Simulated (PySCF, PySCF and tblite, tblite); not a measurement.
# C5H6F3O+: a scan of pyramidal angle, part 2 of 3

PySCF and tblite. Atoms count from 0. The steps go on from the part before.

### Step 9. Shieldings, coordinate held at 25.8: B3LYP/pcSseg-1

What the job is given:

```
{"job": {"kind": "nmr", "xc": "B3LYP", "basis": "pcSseg-1", "every": 1, "pop": false}, "charge": 1, "multiplicity": 1}
C      1.722904    -0.558385     0.111318
O      0.734876     0.449933    -0.212696
C      0.134275     0.740929    -1.473643
F      0.835661     0.675927    -2.546902
C     -1.062291     1.067165    -0.999869
C     -0.611397     0.685468     0.390930
C     -1.221136    -0.596544     0.976685
F     -1.106942    -1.590491     0.079220
F     -0.524023    -0.958659     2.064286
H      2.618502    -0.299818    -0.455315
H      1.922178    -0.483670     1.180394
H      1.386976    -1.565737    -0.145259
H     -1.972255     1.460763    -1.402185
H     -0.553282     1.469710     1.152345
H     -2.280839    -0.464204     1.245830
```

The program printed:

```text
coarse grid: 13496 points
cycle   1  E = -568.2091149732  dE =  1.921e+00  |g| = 9.192e-01  |ddm| = 3.389e+00
cycle   2  E = -567.9979139392  dE =  2.112e-01  |g| = 1.459e+00  |ddm| = 1.455e+00
cycle   3  E = -568.3582364835  dE = -3.603e-01  |g| = 8.717e-02  |ddm| = 8.981e-01
cycle   4  E = -568.3586346065  dE = -3.981e-04  |g| = 7.165e-02  |ddm| = 9.659e-02
cycle   5  E = -568.3596469355  dE = -1.012e-03  |g| = 1.468e-02  |ddm| = 5.309e-02
cycle   6  E = -568.3596821822  dE = -3.525e-05  |g| = 4.443e-03  |ddm| = 1.277e-02
cycle   7  E = -568.3596861601  dE = -3.978e-06  |g| = 1.253e-03  |ddm| = 4.080e-03
final grid: 134296 points
cycle   8  E = -568.4504875219  dE = -4.134e-05  |g| = 1.022e-02  |ddm| = 2.292e-02
cycle   9  E = -568.4504599284  dE =  2.759e-05  |g| = 1.643e-02  |ddm| = 1.530e-02
cycle  10  E = -568.4505051489  dE = -4.522e-05  |g| = 1.811e-03  |ddm| = 1.036e-02
cycle  11  E = -568.4505059137  dE = -7.648e-07  |g| = 3.913e-04  |ddm| = 1.657e-03
cycle  12  E = -568.4505059416  dE = -2.787e-08  |g| = 1.482e-04  |ddm| = 3.327e-04
cycle  13  E = -568.4505059461  dE = -4.485e-09  |g| = 2.632e-05  |ddm| = 1.007e-04
cycle  14  E = -568.4505059462  dE = -1.123e-10  |g| = 1.165e-05  |ddm| = 2.354e-05
converged SCF energy = -568.4505059462

GIAO shielding tensors (ppm)
atom      isotropic    diamagn.    paramagn.     s11        s22        s33       span
  0 C      109.327     247.285    -137.958     67.180     81.331    179.470    112.290
  1 O      205.108     403.609    -198.501    143.769    181.004    290.552    146.783
  2 C       17.437     253.473    -236.036    -72.111     42.518     81.904    154.015
  3 F      233.788     469.300    -235.512    175.858    230.560    294.945    119.087
  4 C       84.218     260.657    -176.439     23.221     98.909    130.525    107.304
  5 C       79.843     251.207    -171.364     52.916     67.191    119.420     66.504
  6 C       63.273     238.680    -175.407     47.188     62.726     79.905     32.717
  7 F      315.546     475.891    -160.346    219.149    317.329    410.159    191.010
  8 F      308.064     473.629    -165.565    201.807    317.965    404.420    202.612
  9 H       26.622      27.619      -0.997     22.865     24.176     32.825      9.960
 10 H       26.573      28.822      -2.249     22.950     24.661     32.109      9.159
 11 H       26.671      29.620      -2.949     22.838     25.778     31.397      8.559
 12 H       26.094      29.527      -3.433     23.497     24.306     30.479      6.981
 13 H       25.671      29.013      -3.342     23.076     24.712     29.225      6.149
 14 H       24.836      26.450      -1.614     21.588     23.638     29.281      7.693
```

Run time: 23 s. Hardware: 1 thread of Arm Neoverse V1, shared host; peak memory 0.86 GiB.

Key values: HOMO -13.07 eV, LUMO -5.62 eV.

### Step 10. Shieldings, coordinate held at -35.2: B3LYP/pcSseg-1

What the job is given:

```
{"job": {"kind": "nmr", "xc": "B3LYP", "basis": "pcSseg-1", "every": 1, "pop": false}, "charge": 1, "multiplicity": 1}
C      1.905710    -0.301914     0.106307
O      0.546477    -0.251417    -0.383216
C      0.147706     0.631624    -1.441811
F      0.811782     0.637547    -2.541283
C     -0.893409     1.173639    -0.826012
C     -0.563218     0.374366     0.409649
C     -1.548691    -0.717376     0.866959
F     -1.853852    -1.499125    -0.176399
F     -0.930431    -1.477522     1.784676
H      2.521200    -0.690009    -0.707458
H      2.266871     0.680419     0.414415
H      1.922387    -1.002583     0.942129
H     -1.689050     1.839820    -1.090287
H     -0.175574     0.925536     1.270817
H     -2.472863    -0.297952     1.296677
```

The program printed:

```text
coarse grid: 13496 points
cycle   1  E = -568.2081746760  dE =  1.912e+00  |g| = 9.210e-01  |ddm| = 3.396e+00
cycle   2  E = -567.9981396041  dE =  2.100e-01  |g| = 1.463e+00  |ddm| = 1.508e+00
cycle   3  E = -568.3584846405  dE = -3.603e-01  |g| = 8.252e-02  |ddm| = 9.207e-01
cycle   4  E = -568.3589283053  dE = -4.437e-04  |g| = 6.404e-02  |ddm| = 8.812e-02
cycle   5  E = -568.3597103959  dE = -7.821e-04  |g| = 1.556e-02  |ddm| = 4.791e-02
cycle   6  E = -568.3597519936  dE = -4.160e-05  |g| = 3.988e-03  |ddm| = 1.268e-02
cycle   7  E = -568.3597550776  dE = -3.084e-06  |g| = 1.313e-03  |ddm| = 3.776e-03
final grid: 134296 points
cycle   8  E = -568.4515717733  dE = -4.032e-05  |g| = 9.582e-03  |ddm| = 2.282e-02
cycle   9  E = -568.4515473739  dE =  2.440e-05  |g| = 1.540e-02  |ddm| = 1.419e-02
cycle  10  E = -568.4515875206  dE = -4.015e-05  |g| = 1.770e-03  |ddm| = 9.688e-03
cycle  11  E = -568.4515882518  dE = -7.312e-07  |g| = 3.806e-04  |ddm| = 1.590e-03
cycle  12  E = -568.4515882783  dE = -2.645e-08  |g| = 1.442e-04  |ddm| = 3.317e-04
cycle  13  E = -568.4515882825  dE = -4.255e-09  |g| = 2.555e-05  |ddm| = 9.889e-05
cycle  14  E = -568.4515882827  dE = -1.289e-10  |g| = 9.022e-06  |ddm| = 2.424e-05
converged SCF energy = -568.4515882827

GIAO shielding tensors (ppm)
atom      isotropic    diamagn.    paramagn.     s11        s22        s33       span
  0 C      109.846     246.333    -136.487     66.998     80.913    181.626    114.628
  1 O      199.340     403.890    -204.550    149.839    179.363    268.818    118.979
  2 C       17.101     253.535    -236.434    -71.848     45.952     77.199    149.046
  3 F      233.226     469.450    -236.225    179.158    228.746    291.773    112.615
  4 C       82.364     259.549    -177.185     18.098     98.264    130.728    112.630
  5 C       75.100     251.709    -176.609     38.900     68.048    118.353     79.453
  6 C       63.749     235.058    -171.310     46.519     63.861     80.865     34.346
  7 F      316.598     473.257    -156.659    215.318    326.955    407.520    192.202
  8 F      310.293     472.346    -162.052    202.458    330.344    398.078    195.620
  9 H       26.536      27.555      -1.019     23.028     24.021     32.559      9.531
 10 H       27.405      28.767      -1.362     24.195     24.743     33.276      9.081
 11 H       26.578      28.637      -2.058     22.683     24.666     32.387      9.704
 12 H       25.991      29.680      -3.689     23.450     24.339     30.184      6.734
 13 H       26.096      30.968      -4.872     23.945     25.982     28.360      4.415
 14 H       24.998      26.037      -1.039     21.961     23.867     29.165      7.204
```

Run time: 22 s. Hardware: 1 thread of Arm Neoverse V1, shared host; peak memory 0.82 GiB.

Key values: HOMO -13.23 eV, LUMO -5.76 eV.

### Step 11. Shieldings, coordinate held at -13.3: B3LYP/pcSseg-1

What the job is given:

```
{"job": {"kind": "nmr", "xc": "B3LYP", "basis": "pcSseg-1", "every": 1, "pop": false}, "charge": 1, "multiplicity": 1}
C      1.890099    -0.431499     0.133222
O      0.605895     0.054921    -0.311346
C      0.129648     0.760091    -1.448055
F      0.825240     0.787092    -2.526205
C     -1.005727     1.173774    -0.895199
C     -0.612670     0.509440     0.405113
C     -1.433554    -0.701405     0.879837
F     -1.556904    -1.572357    -0.131608
F     -0.749812    -1.314951     1.860934
H      2.400781    -0.822983    -0.747990
H      2.479579     0.364821     0.593951
H      1.706447    -1.238142     0.844803
H     -1.879518     1.693754    -1.226046
H     -0.368357     1.166493     1.245042
H     -2.431498    -0.417588     1.249235
```

The program printed:

```text
coarse grid: 13496 points
cycle   1  E = -568.2049433471  dE =  1.932e+00  |g| = 9.164e-01  |ddm| = 3.381e+00
cycle   2  E = -567.9930785021  dE =  2.119e-01  |g| = 1.457e+00  |ddm| = 1.474e+00
cycle   3  E = -568.3539860908  dE = -3.609e-01  |g| = 9.040e-02  |ddm| = 9.056e-01
cycle   4  E = -568.3543509251  dE = -3.648e-04  |g| = 7.695e-02  |ddm| = 1.015e-01
cycle   5  E = -568.3555159645  dE = -1.165e-03  |g| = 1.371e-02  |ddm| = 5.574e-02
cycle   6  E = -568.3555464771  dE = -3.051e-05  |g| = 4.482e-03  |ddm| = 1.244e-02
cycle   7  E = -568.3555505477  dE = -4.071e-06  |g| = 1.247e-03  |ddm| = 3.960e-03
final grid: 134296 points
cycle   8  E = -568.4467795673  dE = -4.082e-05  |g| = 9.482e-03  |ddm| = 2.365e-02
cycle   9  E = -568.4467567890  dE =  2.278e-05  |g| = 1.503e-02  |ddm| = 1.423e-02
cycle  10  E = -568.4467949596  dE = -3.817e-05  |g| = 1.788e-03  |ddm| = 9.672e-03
cycle  11  E = -568.4467957098  dE = -7.502e-07  |g| = 3.888e-04  |ddm| = 1.630e-03
cycle  12  E = -568.4467957374  dE = -2.766e-08  |g| = 1.445e-04  |ddm| = 3.315e-04
cycle  13  E = -568.4467957416  dE = -4.133e-09  |g| = 2.899e-05  |ddm| = 9.689e-05
cycle  14  E = -568.4467957417  dE = -1.394e-10  |g| = 1.188e-05  |ddm| = 2.446e-05
converged SCF energy = -568.4467957417

GIAO shielding tensors (ppm)
atom      isotropic    diamagn.    paramagn.     s11        s22        s33       span
  0 C      110.570     245.685    -135.115     67.188     81.223    183.297    116.109
  1 O      217.833     407.166    -189.333    144.699    195.754    313.047    168.348
  2 C       18.877     252.370    -233.493    -70.993     43.141     84.483    155.476
  3 F      236.572     469.197    -232.625    179.106    235.871    294.741    115.635
  4 C       86.089     261.315    -175.226     27.897     99.422    130.950    103.053
  5 C       79.060     250.534    -171.474     50.214     68.734    118.234     68.020
  6 C       63.384     235.862    -172.478     46.871     62.717     80.565     33.694
  7 F      318.340     474.393    -156.053    214.463    329.115    411.441    196.978
  8 F      310.264     473.055    -162.791    202.094    328.451    400.247    198.152
  9 H       26.418      27.831      -1.413     23.010     23.841     32.402      9.392
 10 H       26.936      28.021      -1.085     23.559     24.048     33.201      9.642
 11 H       26.378      28.946      -2.568     21.996     25.375     31.763      9.767
 12 H       26.131      29.695      -3.564     23.527     24.466     30.399      6.872
 13 H       25.774      30.005      -4.231     23.587     25.118     28.618      5.031
 14 H       24.952      26.164      -1.212     21.819     23.792     29.245      7.427
```

Wall time 23 s (1 thread of Arm Neoverse V1, shared host); peak memory 0.82 GiB.

In short: HOMO -12.92 eV, LUMO -5.54 eV.

### Step 12. Shieldings, coordinate held at 13.6: B3LYP/pcSseg-1

What the job is given:

```
{"job": {"kind": "nmr", "xc": "B3LYP", "basis": "pcSseg-1", "every": 1, "pop": false}, "charge": 1, "multiplicity": 1}
C      1.788469    -0.542580     0.116349
O      0.680695     0.305427    -0.263546
C      0.102298     0.714300    -1.494697
F      0.781022     0.643423    -2.581213
C     -1.059738     1.105864    -0.982344
C     -0.608907     0.649135     0.386591
C     -1.286293    -0.602430     0.967337
F     -1.202842    -1.596245     0.067528
F     -0.607355    -0.993898     2.057198
H      2.648020    -0.224964    -0.475259
H      1.976907    -0.373736     1.176644
H      1.564113    -1.597059    -0.066577
H     -1.948791     1.570519    -1.351932
H     -0.467095     1.409827     1.160369
H     -2.340825    -0.428802     1.231161
```

The program printed:

```text
coarse grid: 13496 points
cycle   1  E = -568.2068791605  dE =  1.932e+00  |g| = 9.163e-01  |ddm| = 3.384e+00
cycle   2  E = -567.9956080074  dE =  2.113e-01  |g| = 1.455e+00  |ddm| = 1.458e+00
cycle   3  E = -568.3554309430  dE = -3.598e-01  |g| = 9.022e-02  |ddm| = 8.985e-01
cycle   4  E = -568.3558028970  dE = -3.720e-04  |g| = 7.647e-02  |ddm| = 1.012e-01
cycle   5  E = -568.3569580020  dE = -1.155e-03  |g| = 1.383e-02  |ddm| = 5.569e-02
cycle   6  E = -568.3569886934  dE = -3.069e-05  |g| = 4.588e-03  |ddm| = 1.266e-02
cycle   7  E = -568.3569929943  dE = -4.301e-06  |g| = 1.240e-03  |ddm| = 4.093e-03
final grid: 134296 points
cycle   8  E = -568.4475434762  dE = -4.251e-05  |g| = 1.027e-02  |ddm| = 2.328e-02
cycle   9  E = -568.4475172225  dE =  2.625e-05  |g| = 1.625e-02  |ddm| = 1.525e-02
cycle  10  E = -568.4475611885  dE = -4.397e-05  |g| = 1.867e-03  |ddm| = 1.027e-02
cycle  11  E = -568.4475620044  dE = -8.159e-07  |g| = 3.943e-04  |ddm| = 1.705e-03
cycle  12  E = -568.4475620326  dE = -2.818e-08  |g| = 1.503e-04  |ddm| = 3.339e-04
cycle  13  E = -568.4475620372  dE = -4.570e-09  |g| = 2.758e-05  |ddm| = 1.013e-04
cycle  14  E = -568.4475620373  dE = -1.326e-10  |g| = 1.193e-05  |ddm| = 2.458e-05
converged SCF energy = -568.4475620373

GIAO shielding tensors (ppm)
atom      isotropic    diamagn.    paramagn.     s11        s22        s33       span
  0 C      109.176     246.477    -137.301     66.485     79.711    181.332    114.847
  1 O      216.538     405.772    -189.234    143.870    192.484    313.262    169.392
  2 C       18.107     252.720    -234.613    -71.801     41.786     84.337    156.138
  3 F      235.097     469.209    -234.112    177.882    232.483    294.925    117.044
  4 C       86.570     261.149    -174.579     28.697    100.202    130.812    102.115
  5 C       79.371     250.666    -171.295     53.521     65.887    118.705     65.184
  6 C       63.725     237.725    -174.000     47.423     62.815     80.937     33.514
  7 F      318.793     475.706    -156.912    219.119    326.964    410.297    191.178
  8 F      306.325     473.457    -167.133    198.816    320.435    399.723    200.907
  9 H       26.505      27.522      -1.017     22.803     24.009     32.704      9.901
 10 H       26.607      28.789      -2.182     23.216     24.278     32.327      9.111
 11 H       26.606      29.140      -2.534     22.877     25.045     31.896      9.019
 12 H       26.148      29.592      -3.444     23.549     24.358     30.536      6.986
 13 H       25.721      29.293      -3.572     23.194     24.837     29.133      5.939
 14 H       24.879      26.411      -1.532     21.623     23.716     29.299      7.676
```

It took 23 s on 1 thread of Arm Neoverse V1, shared host; peak memory 0.82 GiB.

This run: HOMO -12.92 eV, LUMO -5.53 eV.

### Step 13. Shieldings, coordinate held at 34.9: B3LYP/pcSseg-1

What the job is given:

```
{"job": {"kind": "nmr", "xc": "B3LYP", "basis": "pcSseg-1", "every": 1, "pop": false}, "charge": 1, "multiplicity": 1}
C      1.660305    -0.560448     0.090263
O      0.787840     0.574279    -0.155015
C      0.187441     0.778220    -1.443094
F      0.925324     0.747751    -2.494219
C     -1.047032     1.009167    -1.021277
C     -0.612122     0.701273     0.390117
C     -1.174585    -0.590061     1.000480
F     -1.094820    -1.592739     0.108707
F     -0.446676    -0.941922     2.069953
H      2.579861    -0.356972    -0.461261
H      1.872657    -0.588250     1.159250
H      1.226834    -1.504792    -0.241440
H     -1.976135     1.301661    -1.465081
H     -0.639196     1.511721     1.126532
H     -2.226489    -0.456501     1.301225
```

The program printed:

```text
coarse grid: 13496 points
cycle   1  E = -568.2068653864  dE =  1.911e+00  |g| = 9.245e-01  |ddm| = 3.396e+00
cycle   2  E = -567.9936194206  dE =  2.132e-01  |g| = 1.469e+00  |ddm| = 1.463e+00
cycle   3  E = -568.3575758156  dE = -3.640e-01  |g| = 8.334e-02  |ddm| = 9.021e-01
cycle   4  E = -568.3580154781  dE = -4.397e-04  |g| = 6.507e-02  |ddm| = 9.083e-02
cycle   5  E = -568.3588434420  dE = -8.280e-04  |g| = 1.596e-02  |ddm| = 4.972e-02
cycle   6  E = -568.3588864067  dE = -4.296e-05  |g| = 4.301e-03  |ddm| = 1.298e-02
cycle   7  E = -568.3588900872  dE = -3.680e-06  |g| = 1.201e-03  |ddm| = 3.984e-03
final grid: 134296 points
cycle   8  E = -568.4506971342  dE = -4.375e-05  |g| = 9.710e-03  |ddm| = 2.440e-02
cycle   9  E = -568.4506709076  dE =  2.623e-05  |g| = 1.586e-02  |ddm| = 1.443e-02
cycle  10  E = -568.4507132098  dE = -4.230e-05  |g| = 1.643e-03  |ddm| = 9.812e-03
cycle  11  E = -568.4507138312  dE = -6.214e-07  |g| = 4.013e-04  |ddm| = 1.529e-03
cycle  12  E = -568.4507138614  dE = -3.019e-08  |g| = 1.469e-04  |ddm| = 3.401e-04
cycle  13  E = -568.4507138658  dE = -4.439e-09  |g| = 2.511e-05  |ddm| = 1.023e-04
cycle  14  E = -568.4507138660  dE = -1.125e-10  |g| = 9.827e-06  |ddm| = 2.233e-05
converged SCF energy = -568.4507138660

GIAO shielding tensors (ppm)
atom      isotropic    diamagn.    paramagn.     s11        s22        s33       span
  0 C      108.781     248.001    -139.219     66.652     82.149    177.543    110.892
  1 O      194.630     402.159    -207.529    143.103    170.665    270.122    127.019
  2 C       16.875     254.222    -237.347    -72.010     43.615     79.020    151.030
  3 F      231.938     469.428    -237.490    173.503    227.079    295.231    121.728
  4 C       82.458     259.961    -177.502     18.528     97.855    130.992    112.464
  5 C       79.518     251.853    -172.335     50.746     67.574    120.236     69.490
  6 C       62.708     239.208    -176.500     46.473     63.084     78.568     32.095
  7 F      309.760     475.762    -166.002    216.972    307.434    404.874    187.902
  8 F      310.862     473.679    -162.816    206.454    315.849    410.285    203.831
  9 H       26.684      27.745      -1.061     22.968     24.309     32.776      9.808
 10 H       26.473      28.832      -2.359     22.626     25.023     31.769      9.143
 11 H       26.712      30.077      -3.365     22.737     26.501     30.898      8.162
 12 H       26.011      29.507      -3.495     23.399     24.311     30.324      6.926
 13 H       25.599      28.845      -3.245     22.964     24.701     29.134      6.170
 14 H       24.815      26.411      -1.595     21.668     23.563     29.215      7.547
```

It took 23 s on 1 thread of Arm Neoverse V1, shared host; peak memory 0.85 GiB.

This run: HOMO -13.23 eV, LUMO -5.71 eV.

### Step 14. Couplings, coordinate held at -42.7: B3LYP/pcJ-1+6-31G*

What the job is given:

```
{"job": {"kind": "j", "xc": "B3LYP", "basis": {"default": "6-31G*", "H": "pcJ-1", "F": "pcJ-1"}, "nuclei": ["H", "F"], "every": 2, "pop": false}, "charge": 1, "multiplicity": 1}
C      1.895611    -0.219638     0.082681
O      0.536622    -0.402798    -0.396541
C      0.156995     0.542328    -1.425947
F      0.785614     0.526021    -2.546432
C     -0.812587     1.158371    -0.771737
C     -0.525791     0.296902     0.425930
C     -1.598333    -0.725079     0.854534
F     -1.962694    -1.451055    -0.209606
F     -1.053527    -1.554103     1.756721
H      2.563800    -0.589388    -0.698349
H      2.115246     0.826546     0.297256
H      2.015541    -0.836870     0.974544
H     -1.542184     1.910695    -0.993342
H     -0.088678     0.777695     1.305230
H     -2.486804    -0.238939     1.290388
```

The program printed:

```text
coarse grid: 13496 points
cycle   1  E = -568.3765997421  dE =  1.884e+00  |g| = 9.152e-01  |ddm| = 3.504e+00
cycle   2  E = -568.1768305294  dE =  1.998e-01  |g| = 1.445e+00  |ddm| = 1.531e+00
cycle   3  E = -568.5255770177  dE = -3.487e-01  |g| = 7.177e-02  |ddm| = 9.259e-01
cycle   4  E = -568.5259936477  dE = -4.166e-04  |g| = 5.189e-02  |ddm| = 8.300e-02
cycle   5  E = -568.5265059319  dE = -5.123e-04  |g| = 1.609e-02  |ddm| = 4.568e-02
cycle   6  E = -568.5265529150  dE = -4.698e-05  |g| = 3.705e-03  |ddm| = 1.314e-02
cycle   7  E = -568.5265556412  dE = -2.726e-06  |g| = 1.164e-03  |ddm| = 3.547e-03
final grid: 134296 points
cycle   8  E = -568.5071614019  dE = -1.312e-04  |g| = 9.404e-03  |ddm| = 2.203e-02
cycle   9  E = -568.5071392437  dE =  2.216e-05  |g| = 1.484e-02  |ddm| = 1.467e-02
cycle  10  E = -568.5071771016  dE = -3.786e-05  |g| = 1.726e-03  |ddm| = 9.651e-03
cycle  11  E = -568.5071777484  dE = -6.468e-07  |g| = 5.378e-04  |ddm| = 1.818e-03
cycle  12  E = -568.5071778062  dE = -5.777e-08  |g| = 2.194e-04  |ddm| = 5.475e-04
cycle  13  E = -568.5071778163  dE = -1.008e-08  |g| = 2.814e-05  |ddm| = 1.608e-04
cycle  14  E = -568.5071778164  dE = -1.603e-10  |g| = 8.895e-06  |ddm| = 2.690e-05
converged SCF energy = -568.5071778164

Indirect spin-spin couplings (Hz)
  i      j    bonds     total        FC       PSO       DSO        SD
  3 F    7 F    5     -0.602     0.025     0.581    -0.420    -0.788
  3 F    8 F    5      4.432     1.430     5.474    -1.049    -1.423
  3 F    9 H    4      1.096     0.495     0.069     0.704    -0.172
  3 F   10 H    4      0.446     0.350     0.907    -0.240    -0.571
  3 F   12 H    3    -13.851    -7.725    -4.202    -1.247    -0.677
  3 F   13 H    4      9.672    12.075    -0.309    -1.647    -0.447
  3 F   14 H    5     -0.349     0.264     0.888    -1.263    -0.239
  7 F    8 F    2    263.527    44.969   126.927    -0.515    92.146
  7 F    9 H    5     -0.206    -0.046     0.672    -0.814    -0.019
  7 F   10 H    5      0.381     0.741     0.943    -1.219    -0.084
  7 F   12 H    4      0.443    -0.004     0.994    -0.375    -0.171
  7 F   13 H    3     10.532    12.713    -0.105    -1.941    -0.135
  7 F   14 H    2     54.216    57.716     0.722    -0.899    -3.323
  8 F    9 H    5     -0.279     0.005     0.499    -0.744    -0.039
  8 F   11 H    5      0.484     0.462    -1.046     0.960     0.108
  8 F   12 H    4     -1.239    -0.783     0.777    -1.328     0.096
  8 F   13 H    3      2.029     0.901     1.338     0.408    -0.618
  8 F   14 H    2     54.075    57.492     0.864    -0.981    -3.300
  9 H   10 H    2    -12.926   -12.316     1.732    -2.342         -
  9 H   11 H    2    -16.945   -16.351     1.772    -2.366         -
  9 H   13 H    4     -0.654    -0.126     1.057    -1.585         -
  9 H   14 H    5      0.443     0.897     1.109    -1.562         -
 10 H   11 H    2    -11.601   -10.936     1.793    -2.458         -
 10 H   13 H    4      0.335    -0.261    -1.331     1.927         -
 10 H   14 H    5     -0.349    -0.043     0.758    -1.064         -
 11 H   12 H    5     -0.229     0.296     1.127    -1.652         -
 11 H   13 H    4      0.413     0.106    -0.743     1.050         -
 11 H   14 H    5     -0.214     0.091     0.793    -1.098         -
 12 H   13 H    3      1.234     1.655     0.820    -1.242         -
 13 H   14 H    3     -0.082    -0.086     0.113    -0.110         -
```

Run time: 51 s. Hardware: 1 thread of Arm Neoverse V1, shared host; peak memory 0.97 GiB.

In short: HOMO -13.25 eV, LUMO -5.68 eV.

[end of part 2 of 3]
